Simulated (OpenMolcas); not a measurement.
**Fe³⁺ among point charges: CASSCF and CASPT2 levels and susceptibility**

Aim: the splitting of the states of Fe³⁺ in the field of 6 point charges, its lowest levels with spin-orbit coupling and its magnetic susceptibility.

The numbers are computed with OpenMolcas 26.06 (state-averaged CASSCF and CASPT2, spin-orbit coupling by RASSI with atomic mean-field integrals), except any that are marked as measured or tabulated.

## (1) The system

| Quantity | Value |
| --- | --- |
| Species | Fe³⁺ (iron, Z = 26, 23 electrons) |
| Basis | ANO-RCC-VDZP [5s4p2d1f], 34 functions |
| Scalar Hamiltonian | DKH2, point nucleus |
| Inactive shells | 1s 2s 2p 3s 3p |
| Active space | 5 electrons in 5 orbitals (3d) |
| Some configurations of this space | 3d5 |
| Orbitals | optimised for each spin and parity, averaged over all roots |

The outer shells:

3d5
```
3d [↑ ][↑ ][↑ ][↑ ][↑ ]
```

The ion sits among 6 point charges of -1.5 e arranged as an octahedron (Oh), 1.54 Å from the ion.

The work runs as a chain of OpenMolcas steps in one folder; each step below is one input file. Labels, J, g values, rates, χT and fits are worked out afterwards by a script from the matrices that RASSI stores. The input lists half of the charges; inversion (Group=XYZ) makes the rest.

## (2) GATEWAY and SEWARD: basis and integrals

a.inp

```
&GATEWAY
Coord
1

Fe 0.0 0.0 0.0
Basis=ANO-RCC-VDZP
Group=XYZ
NoMove
AngMom=0.0 0.0 0.0
AMFI
XField
3 Angstrom 0
1.540000 0.000000 0.000000 -1.500000
0.000000 1.540000 0.000000 -1.500000
0.000000 0.000000 1.540000 -1.500000
&SEWARD
```

On the command line:

```sh
$ OMP_NUM_THREADS=1 MOLCAS_MEM=1689 MOLCAS_PROJECT=a pymolcas a.inp > a.log
```

Log:

```text
Basis set label: FE.ANO-RCC...5S4P2D1F.

      Electronic valence basis set:
      ------------------
      Associated Effective Charge  26.000000 au
      Associated Actual Charge     26.000000 au
      Nuclear Model: Point charge

      Shell  nPrim  nBasis  Cartesian Spherical Contaminant
         s      21       5        X
         p      15       4        X
         d      10       2                 X
         f       6       1                 X
                  Relativistic Douglas-Kroll-Hess integrals:
                    - DKH order of Hamiltonian: 2
                    - DKH order of Properties : 0
                  Atomic mean-field integrals
```

## (3) CASSCF: sextets of even parity, 1 root

a.inp

```
&RASSCF
FileOrb=start.orb
Symmetry=1
Spin=6
nActEl=5 0 0
Inactive=3 6
Ras2=5 0
CIRoot=1 1 1
SDav=1
CIMx=300
Iter=120 100
PrWF=0.3
OrbListing=Nothing
MaxOrb=0
>>> COPY $Project.JobIph JOB001
```

On the command line:

```sh
$ OMP_NUM_THREADS=1 MOLCAS_MEM=1689 MOLCAS_PROJECT=a pymolcas a.inp > a.log
```

start.orb holds the contracted functions of the basis, ordered by shell, or the orbitals of the step before.

Log, shortened:

```text
[...]
      Number of active orbitals                  5
[...]
      Spin quantum number                      2.5
[...]
      Active orbitals                            5   0
[...]
      Number of CSFs                             1
      Number of root(s) required                 1
[...]
      Convergence after  8 iterations
[...]
      Natural orbitals and occupation numbers for root  1
      sym 1:   1.000000   1.000000   1.000000   1.000000   1.000000
::    RASSCF root number  1 Total energy:  -1278.77062880
```

## (4) CASSCF: quartets of even parity, 24 roots

a.inp

```
&RASSCF
FileOrb=start.orb
Symmetry=1
Spin=4
nActEl=5 0 0
Inactive=3 6
Ras2=5 0
CIRoot=24 24 1
SDav=24
CIMx=300
Iter=120 100
PrWF=0.3
OrbListing=Nothing
MaxOrb=0
>>> COPY $Project.JobIph JOB002
```

On the command line:

```sh
$ OMP_NUM_THREADS=1 MOLCAS_MEM=1689 MOLCAS_PROJECT=a pymolcas a.inp > a.log
```

Log, shortened:

```text
[...]
      Number of active orbitals                  5
[...]
      Spin quantum number                      1.5
[...]
      Active orbitals                            5   0
[...]
      Number of CSFs                            24
      Number of root(s) required                24
[...]
      Convergence after  7 iterations
[...]
      Natural orbitals and occupation numbers for root  1
      sym 1:   1.013632   1.042803   0.139278   1.858187   0.946101
      Natural orbitals and occupation numbers for root  2
      sym 1:   1.174480   1.727094   0.821006   1.016509   0.260911
      Natural orbitals and occupation numbers for root  3
      sym 1:   1.720469   1.185169   0.811978   1.012600   0.269784
::    RASSCF root number  1 Total energy:  -1278.62789797
::    RASSCF root number  2 Total energy:  -1278.62789797
::    RASSCF root number  3 Total energy:  -1278.62789797
[...]
::    RASSCF root number 21 Total energy:  -1278.48063196
::    RASSCF root number 22 Total energy:  -1278.47173778
::    RASSCF root number 23 Total energy:  -1278.47173778
::    RASSCF root number 24 Total energy:  -1278.47173778
```

## (5) Reference wave functions, doublets of even parity, 75 roots

a.inp

```
&RASSCF
FileOrb=start.orb
Symmetry=1
Spin=2
nActEl=5 0 0
Inactive=3 6
Ras2=5 0
CIRoot=75 75 1
SDav=75
CIMx=300
Iter=120 100
PrWF=0.3
OrbListing=Nothing
MaxOrb=0
>>> COPY $Project.JobIph JOB003
```

On the command line:

```sh
$ OMP_NUM_THREADS=1 MOLCAS_MEM=1689 MOLCAS_PROJECT=a pymolcas a.inp > a.log
```

Log, shortened:

```text
[...]
      Number of active orbitals                  5
[...]
      Spin quantum number                      0.5
[...]
      Active orbitals                            5   0
[...]
      Number of CSFs                            75
      Number of root(s) required                75
[...]
      Convergence after  7 iterations
[...]
      Natural orbitals and occupation numbers for root  1
      sym 1:   0.142097   1.870669   1.024930   1.852096   0.110207
      Natural orbitals and occupation numbers for root  2
      sym 1:   1.821373   1.826455   0.196609   1.068932   0.086632
      Natural orbitals and occupation numbers for root  3
      sym 1:   1.016589   1.875150   0.111063   1.860999   0.136199
::    RASSCF root number  1 Total energy:  -1278.57189160
::    RASSCF root number  2 Total energy:  -1278.57189160
::    RASSCF root number  3 Total energy:  -1278.57189160
[...]
::    RASSCF root number 27 Total energy:  -1278.48071344
::    RASSCF root number 28 Total energy:  -1278.47952209
::    RASSCF root number 29 Total energy:  -1278.47608034
::    RASSCF root number 30 Total energy:  -1278.47608034
```

## (6) State interaction with spin-orbit coupling

a.inp

```
&RASSI
NrOfJobIphs=3 1 24 75
1
1 2 3 4 5 6 7 8 9 10 11 12 13 14 15 16 17 18 19 20 21 22 23 24
1 2 3 4 5 6 7 8 9 10 11 12 13 14 15 16 17 18 19 20 21 22 23 24 25 26 27
28 29 30 31 32 33 34 35 36 37 38 39 40 41 42 43 44 45 46 47 48 49 50 51
52 53 54 55 56 57 58 59 60 61 62 63 64 65 66 67 68 69 70 71 72 73 74 75
IphNames
JOB001
JOB002
JOB003
EJob
SpinOrbit
DIPRint=1.0
SOCoupling=1000.0
Subsets=2
Property=9
'ANGMOM' 1 'ANGMOM' 2 'ANGMOM' 3 'MLTPL  1' 1 'MLTPL  1' 2 'MLTPL  1' 3
'AMFI' 1 'AMFI' 2 'AMFI' 3
SOProperty=3
'ANGMOM' 1 'ANGMOM' 2 'ANGMOM' 3
```

Log, shortened:

```text
SPIN-FREE ENERGIES:
  (Shifted by EMIN (a.u.) =      -1278.7706288002)
 SF State       Relative EMIN(au)   Rel lowest level(eV)    D:o, cm**(-1)      L_eff
     1             0.0000000000        0.0000000000              0.0000         0.0
     2             0.1427308352        3.8839038849          31325.7974         3.3
     3             0.1427308352        3.8839038849          31325.7974         3.3
     4             0.1427308352        3.8839038849          31325.7974         3.3
     5             0.1611299966        4.3845705728          35363.9466         3.9
     6             0.1611299966        4.3845705728          35363.9466         3.9
     7             0.1611299966        4.3845705728          35363.9466         3.9
     8             0.1678375559        4.5670925605          36836.0857         4.0
     9             0.1678375559        4.5670925605          36836.0857         4.0
    10             0.1690001180        4.5987274856          37091.2386         4.0
[...]
Eigenvalues of complex Hamiltonian:
   -----------------------------------
  (Shifted by EMIN (a.u.) =      -1278.7706288002)
 SO State       Relative EMIN(au)   Rel lowest level(eV)    D:o, cm**(-1)     J-value
     1            -0.0001333509        0.0000000000              0.0000         2.0
     2            -0.0001333509        0.0000000000              0.0000         2.0
     3            -0.0001333429        0.0000002187              0.0018         1.8
     4            -0.0001333429        0.0000002187              0.0018         1.8
     5            -0.0001333429        0.0000002187              0.0018         2.0
     6            -0.0001333429        0.0000002187              0.0018         2.2
     7             0.1422438593        3.8742812591          31248.1857         3.1
     8             0.1422438593        3.8742812591          31248.1857         3.1
     9             0.1423645432        3.8775652371          31274.6728         3.2
    10             0.1423645432        3.8775652371          31274.6728         3.2
    11             0.1423645432        3.8775652371          31274.6728         3.2
[...]
```

These steps: 30 s of run time, 1 thread of Arm Neoverse V1, shared host.

States without spin-orbit coupling:

| state | degeneracy | E (cm-1) | free-ion L (%) |
| --- | --- | --- | --- |
| 6A1 | 1 | 0 | S (100) |
| 4T1 | 3 | 31326 | G (67) |
| 4T2 | 3 | 35364 | G (94) |
| 4E | 2 | 36836 | G (99) |
| 4A1 | 1 | 37091 | G (100) |
| 4T2 | 3 | 43579 | D (89) |
| 2T2 | 3 | 43618 | I (49) |
| 4E | 2 | 46222 | D (99) |
| 2A2 | 1 | 47543 | I (71) |
| 4T1 | 3 | 47707 | P (67) |
| 2T1 | 3 | 48399 | I (76) |
| 2T2 | 3 | 49178 | I (74) |
| 2E | 2 | 50595 | I (84) |
| 2A1 | 1 | 52648 | I (100) |
| 2T2 | 3 | 55610 | I (46) |
| 2E | 2 | 56114 | D (64) |
| 2T1 | 3 | 58192 | F (57) |
| 4T1 | 3 | 61597 | F (95) |
| 2T2 | 3 | 61675 | G (39) |
| 2T1 | 3 | 63629 | H (75) |
| 4A2 | 1 | 63647 | F (100) |
| 2A2 | 1 | 63891 | F (72) |
| 2E | 2 | 64646 | G (64) |
| 2A1 | 1 | 65280 | G (99) |

With spin-orbit coupling:

```tsv
E (cm-1)	Degeneracy	Label	2S+1	g
0.0	6		6	
31248	2	Γ7	4	2.37 2.37 2.37
31275	4	Γ8	4	
31342	4	Γ8	4	
31399	2	Γ6	4	2.90 2.90 2.90
35187	2	Γ7	4	1.79 1.79 1.79
35293	4	Γ8	4	
35457	2	Γ6	4	3.78 3.78 3.78
35463	4	Γ8	4	
36826	2	Γ7	4	2.10 2.10 2.10
36834	4	Γ8	4	
36845	2	Γ6	4	1.78 1.78 1.78
37087	4	Γ8	4	
43149	2	Γ7	2	2.72 2.72 2.72
43302	4	Γ8	4	
43356	2	Γ6	4	1.67 1.67 1.67
43580	4	Γ8	4	
43921	2	Γ7	4	3.73 3.73 3.73
43970	4	Γ8	2	
46077	2	Γ7	4	1.96 1.96 1.96
46135	4	Γ8	4	
46208	2	Γ6	4	1.79 1.79 1.79
47619	2	Γ7	2	2.60 2.60 2.60
47698	4	Γ8	4
```

The table of states holds 24 of 43 computed; the rest, higher up, is left out. Principal g values are given for doublets only; a zero marks a field direction without first-order Zeeman splitting.

Powder χT (cm³ K/mol): 4.39 at 2 K, 4.39 at 5 K, 4.39 at 10 K, 4.39 at 20 K, 4.39 at 50 K, 4.39 at 100 K, 4.39 at 150 K, 4.39 at 200 K, 4.39 at 250 K, 4.39 at 300 K.

A ligand-field fit to the states below 45000 cm-1 gives 10Dq = 8622 cm-1, B = 1220 cm-1 and C = 4946 cm-1 (C/B = 4.05), with a deviation of 63 cm-1.

Orbitals of the lowest block (energies include the constant potential of the surroundings):

| shell | space | energy (hartree) | mean occupation | ⟨r²⟩ (bohr²) |
| --- | --- | --- | --- | --- |
| 1s | inactive | -261.9529 | 2.000 | 0.00455 |
| 2s | inactive | -30.7393 | 2.000 | 0.0831 |
| 2p | inactive | -25.8077 | 6.000 | 0.0677 |
| 3s | inactive | -2.5286 | 2.000 | 0.752 |
| 3p | inactive | -1.0280 | 6.000 | 0.847 |
| 3d | RAS2 |  | 5.000 | 1.22 |

## (7) CASPT2: IPEA 0.25, imaginary shift 0.1 (closed shells correlated: 3s 3p)

a.inp

```
>>> COPY JOB001 $Project.JobIph
&CASPT2
Multistate=1 1
Frozen=2 3
IPEA=0.25
Imaginary=0.1
MaxIter=60
WThr=0.0 0.3 0.05
PrWF=0.5
NoMix
>>> COPY JOB002 $Project.JobIph
&CASPT2
Multistate=24 1 2 3 4 5 6 7 8 9 10 11 12 13 14 15 16 17 18 19 20 21 22
23 24
NoMult
Frozen=2 3
IPEA=0.25
Imaginary=0.1
MaxIter=60
WThr=0.0 0.3 0.05
PrWF=0.5
NoMix
>>> COPY JOB003 $Project.JobIph
&CASPT2
Multistate=75 1 2 3 4 5 6 7 8 9 10 11 12 13 14 15 16 17 18 19 20 21 22
23 24 25 26 27 28 29 30 31 32 33 34 35 36 37 38 39 40 41 42 43 44 45 46
47 48 49 50 51 52 53 54 55 56 57 58 59 60 61 62 63 64 65 66 67 68 69 70
71 72 73 74 75
NoMult
Frozen=2 3
IPEA=0.25
Imaginary=0.1
MaxIter=60
WThr=0.0 0.3 0.05
PrWF=0.5
NoMix
```

On the command line:

```sh
$ OMP_NUM_THREADS=1 MOLCAS_MEM=1689 MOLCAS_PROJECT=a pymolcas a.inp > a.log
```

Log, shortened:

```text
[...]
      Active orbitals                            5   0
[...]
      E2 (Variational):          -0.2701514396
      Total energy:           -1279.0407802398
[...]
::    CASPT2 Root  1     Total energy:  -1279.04078024
[...]
::    CASPT2 Root  1     Total energy:  -1278.91269167
[...]
::    CASPT2 Root 27     Total energy:  -1278.77569420
::    CASPT2 Root 28     Total energy:  -1278.76910615
::    CASPT2 Root 29     Total energy:  -1278.77254396
::    CASPT2 Root 30     Total energy:  -1278.77247921
```

This run: 7 s of run time, 1 thread of Arm Neoverse V1, shared host.

SS-CASPT2: lowest energy less the reference's lowest, -0.2702 hartree; reference weights 0.945 to 0.959.

States without spin-orbit coupling:

| state | degeneracy | E (cm-1) | free-ion L (%) |
| --- | --- | --- | --- |
| 6A1 | 1 | 0 | S (100) |
| 4T1 | 3 | 27852 | G (67) |
| 4T2 | 3 | 31891 | G (94) |
| 4E | 2 | 33975 | G (99) |
| 4A1 | 1 | 34481 | G (100) |
| 4T2 | 3 | 38225 | D (89) |
| 2T2 | 3 | 39739 | I (49) |
| 4E | 2 | 41287 | D (99) |
| 2A2 | 1 | 43208 | I (71) |
| 4T1 | 3 | 44579 | P (67) |
| 2T1 | 3 | 44728 | I (76) |
| 2T2 | 3 | 45235 | I (74) |
| 2E | 2 | 46925 | I (84) |
| 2E | 2 | 49593 | D (64) |
| 2A1 | 1 | 49976 | I (100) |
| 2T2 | 3 | 50521 | I (46) |
| 2T1 | 3 | 51461 | F (57) |
| 2T2 | 3 | 55681 | G (39) |
| 4T1 | 3 | 55792 | F (95) |
| 4A2 | 1 | 57668 | F (100) |
| 2T1 | 3 | 58163 | H (75) |
| 2E | 2 | 58878 | G (64) |
| 2A1 | 1 | 59121 | G (99) |
| 2A2 | 1 | 59626 | F (72) |

With spin-orbit coupling:

| E (cm-1) | Degeneracy | Label | 2S+1 | g |
| --- | --- | --- | --- | --- |
| 0 | 6 |  | 6 |  |
| 27770 | 2 | Γ7 | 4 | 2.38 2.38 2.38 |
| 27800 | 4 | Γ8 | 4 |  |
| 27870 | 4 | Γ8 | 4 |  |
| 27930 | 2 | Γ6 | 4 | 2.90 2.90 2.90 |
| 31710 | 2 | Γ7 | 4 | 1.78 1.78 1.78 |
| 31820 | 4 | Γ8 | 4 |  |
| 31990 | 2 | Γ6 | 4 | 3.72 3.72 3.72 |
| 31990 | 4 | Γ8 | 4 |  |
| 33960 | 2 | Γ7 | 4 | 2.09 2.09 2.09 |
| 33970 | 4 | Γ8 | 4 |  |
| 33980 | 2 | Γ6 | 4 | 1.82 1.82 1.82 |
| 34480 | 4 | Γ8 | 4 |  |
| 37980 | 4 | Γ8 | 4 |  |
| 38010 | 2 | Γ6 | 4 | 1.66 1.66 1.66 |
| 38340 | 4 | Γ8 | 4 |  |
| 38560 | 2 | Γ7 | 4 | 3.82 3.82 3.82 |
| 39290 | 2 | Γ7 | 2 | 2.81 2.81 2.81 |
| 40000 | 4 | Γ8 | 2 |  |
| 41220 | 2 | Γ7 | 4 | 2.00 2.00 2.00 |
| 41250 | 4 | Γ8 | 4 |  |
| 41290 | 2 | Γ6 | 4 | 1.83 1.83 1.83 |
| 43280 | 2 | Γ7 | 2 | 2.59 2.59 2.59 |
| 44490 | 4 | Γ8 | 4 |  |

Powder χT (cm³ K/mol): 4.39 at 2 K, 4.39 at 5 K, 4.39 at 10 K, 4.39 at 20 K, 4.39 at 50 K, 4.39 at 100 K, 4.39 at 150 K, 4.39 at 200 K, 4.39 at 250 K, 4.39 at 300 K.

A ligand-field fit to the states below 45000 cm-1 gives 10Dq = 8497 cm-1, B = 998 cm-1 and C = 4754 cm-1 (C/B = 4.76), with a deviation of 440 cm-1.

## (8) The methods side by side

A. CASSCF
B. SS-CASPT2, IPEA 0.25, imaginary shift 0.1 (closed shells correlated: 3s 3p)

| method | ground state | first gap with spin-orbit (cm-1) | χT at 300 K |
| --- | --- | --- | --- |
| A | 6A1 | 31248.2 | 4.39 |
| B | 6A1 | 27774.0 | 4.39 |

## (9) Outcome

| quantity | value |
| --- | --- |
| method | SS-CASPT2, IPEA 0.25, imaginary shift 0.1 (closed shells correlated: 3s 3p) |
| spin-free ground state | 6A1, 1-fold in its orbital part |
| lowest level | 6-fold |
| next level | 27774.0 cm⁻¹ |
| χT at 300 K | 4.39 cm³ K/mol |
| effective moment at 300 K | 5.92 μB |

Cost by method:

| method | time of its own steps | time with the reference |
| --- | --- | --- |
| A. CASSCF | 30 s | 30 s |
| B. SS-CASPT2, IPEA 0.25, imaginary shift 0.1, +3s 3p | 7 s | 37 s |

Times are of one thread on a shared host.

The spin-free ground state (6A1) comes to 100 % from free-ion S terms and keeps the highest spin of the shell. χT at 300 K is 4.39, against 4.39 cm³ K/mol for the spin alone, as a half-filled shell (L = 0) has no orbital moment. An active space of the d shell alone favours high spin; real ions in strong fields can be low spin. A ligand-field fit to the states below 45000 cm-1 gives 10Dq = 8497 cm-1, B = 998 cm-1 and C = 4754 cm-1 (C/B = 4.76), with a deviation of 440 cm-1. CASPT2 does not keep the components of a term degenerate, and the means are used. The field of point charges can differ much from that of real complexes. With metal d orbitals alone active, the gaps between spin states are rough; where two lie within a few thousand cm-1, their order is open. Point charges carry no covalency, so the field is a model and not that of real ligands.
